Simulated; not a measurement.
# Mg5NiTe6: what a guessed cell relaxes into

Aim: relax a trial structure of Mg5NiTe6 and see where it ends.

Method: DFT PBE, scalar-relativistic, plane waves, PAW.

### 1 Starting point

Symmetry: P-3m1, No. 164, trigonal system. The conventional cell has a = 4.415 Å, b = 4.415 Å, c = 17.919 Å, α = 90.00°, β = 90.00°, γ = 120.00°. Mg (site symmetry 3m) is surrounded by 6 Te at 2.95 Å and 2 Mg at 2.99 Å. Mg (site symmetry 3m) is surrounded by 6 Te at 2.95 Å and 1 Mg at 2.99 Å and 1 Ni at 2.99 Å. Mg (site symmetry -3m) has 6 Te at 2.95 Å and 2 Mg at 2.99 Å as nearest neighbours. Ni (site symmetry -3m) has 6 Te at 2.95 Å and 2 Mg at 2.99 Å as nearest neighbours. Around Te (site symmetry 3m) lie 6 Mg at 2.95 Å. Around Te (site symmetry 3m) lie 3 Ni at 2.95 Å and 3 Mg at 2.95 Å.

Coordinates:

```
Mg Ni Te
1.0
     4.41461    0.00000    0.00000
    -2.20730    3.82316    0.00000
     0.00000    0.00000   17.91949
Mg Ni Te
5 1 6
Cartesian
  0.0000 0.0000 11.9463
  0.0000 0.0000 5.9732
  0.0000 0.0000 14.9329
  0.0000 0.0000 2.9866
  0.0000 0.0000 8.9597
  0.0000 0.0000 0.0000
  0.0000 2.5488 13.4396
  0.0000 2.5488 1.4933
  0.0000 2.5488 7.4665
  2.2073 1.2744 16.4262
  2.2073 1.2744 4.4799
  2.2073 1.2744 10.4530
```

The start is an ordering of an alloy on its end members' structure types: elements ordered on the sites of the NiTe type, Ni/Mg on Ni (P-3m1, No. 164).

### 2 The guess as it stands, on a coarse mesh

Contents of input.yaml:

```yaml
crystal:
  lattice:
    - [4.41460661, 0.0, 0.0]
    - [-2.2073033, 3.82316147, 0.0]
    - [0.0, 0.0, 17.91949292]
  atoms:
    - { symbol: Mg, position: [0.0, 0.0, 0.66666667] }
    - { symbol: Mg, position: [0.0, 0.0, 0.33333333] }
    - { symbol: Mg, position: [0.0, 0.0, 0.83333333] }
    - { symbol: Mg, position: [0.0, 0.0, 0.16666667] }
    - { symbol: Mg, position: [0.0, 0.0, 0.5] }
    - { symbol: Ni, position: [0.0, 0.0, 0.0], spin: 2.0 }
    - { symbol: Te, position: [0.33333333, 0.66666667, 0.75] }
    - { symbol: Te, position: [0.33333333, 0.66666667, 0.08333333] }
    - { symbol: Te, position: [0.33333333, 0.66666667, 0.41666667] }
    - { symbol: Te, position: [0.66666667, 0.33333333, 0.91666667] }
    - { symbol: Te, position: [0.66666667, 0.33333333, 0.25] }
    - { symbol: Te, position: [0.66666667, 0.33333333, 0.58333333] }
basis:
  ecutwfc: 420
kpoints:
  mp_grid: { grid: [6, 6, 1] }
hamiltonian:
  xc: pbe
scf:
  occupations: { method: gaussian, width: 0.1 }
  lower_state_search: "off"
output:
  forces: true
  stress: true
  eigenvalues: true
  populations: true
magnetization:
  spin_polarized: true
```

The run is started by

```bash
$ dft run input.yaml --threads 1 --pin off --max-ram 2560MiB --backend cpu --events-out ev --progress --plain --runs-dir out
```

The log of the run (excerpt; [...] marks lines left out):

```text
Warning: RAYON_NUM_THREADS=1 ignored (pool sized by the plan → 1); use --threads N
[...]
Pseudopotentials: kind: paw
Pseudopotential: Mg, paw, valence charge 10, recommended cutoff 420 eV (normal), Mg.paw
Pseudopotential: Ni, paw, valence charge 18, recommended cutoff 420 eV (normal), Ni.paw
Pseudopotential: Te, paw, valence charge 16, recommended cutoff 420 eV (normal), Te.paw
Functional definition: PBE
[...]
Crystal: 12 atoms, lattice volume = 302.441 Å³
Basis set: ecut = 420 eV, 5945 PW (Γ), exchange–correlation on 60×60×240 points (8 copies of the dense FFT grid, shifted against one another)
Bands: 100, of which v1, the nominal top of the filled ones, is band 82 counted from 1 (81 counted from 0)
[...]
--- Stress (GPa, compression-positive) ---
       -1.667340       0.000000      -0.000000
        0.000000      -1.667340      -0.000000
       -0.000000      -0.000000       6.178025
  P = ⅓ Tr σ = 0.9478 GPa (9.478 kbar)
--- Band table (eV; the first three rows and the last of 14) ---
[...]
--- Löwdin populations: 12 sites ---
  site symbol       q [e]    m [muB]
     0     Mg      8.6902     0.0045
     1     Mg      8.6902     0.0045
     2     Mg      8.6824     0.0036
     3     Mg      8.6824     0.0036
     4     Mg      8.6871     0.0014
     5     Ni     17.4727     1.0326
     6     Te     17.0513     0.0597
     7     Te     16.7504     0.3562
     8     Te     17.0832     0.0199
     9     Te     16.7504     0.3562
    10     Te     17.0513     0.0597
    11     Te     17.0832     0.0199
  spilling = 0.008080 (of n_electrons = 164.000000)
```

It took 93 s on 1 thread of Intel Xeon at 2.50GHz (Skylake/Cascade Lake), shared host; peak memory 0.86 GiB.

By site:

| atom | moment in the atom's sphere (μB) | Löwdin electrons |
| --- | --- | --- |
| Mg1 | 0.01 | 8.69 |
| Mg2 | 0.01 | 8.69 |
| Mg3 | 0.02 | 8.68 |
| Mg4 | 0.02 | 8.68 |
| Mg5 | 0.00 | 8.69 |
| Ni6 | 1.08 | 17.47 |
| Te7 | 0.04 | 17.05 |
| Te8 | 0.20 | 16.75 |
| Te9 | 0.01 | 17.08 |
| Te10 | 0.20 | 16.75 |
| Te11 | 0.04 | 17.05 |
| Te12 | 0.01 | 17.08 |

The Löwdin counts miss 1.32 of the 164 electrons, which the atomic orbitals do not span, so they are no charges.

From the probe: pressure 0.9 GPa, largest force 0.96 eV/Å, gap on this mesh none (metal). A guess like this is first relaxed loosely on the coarse mesh.

[end of part 1 of 3]
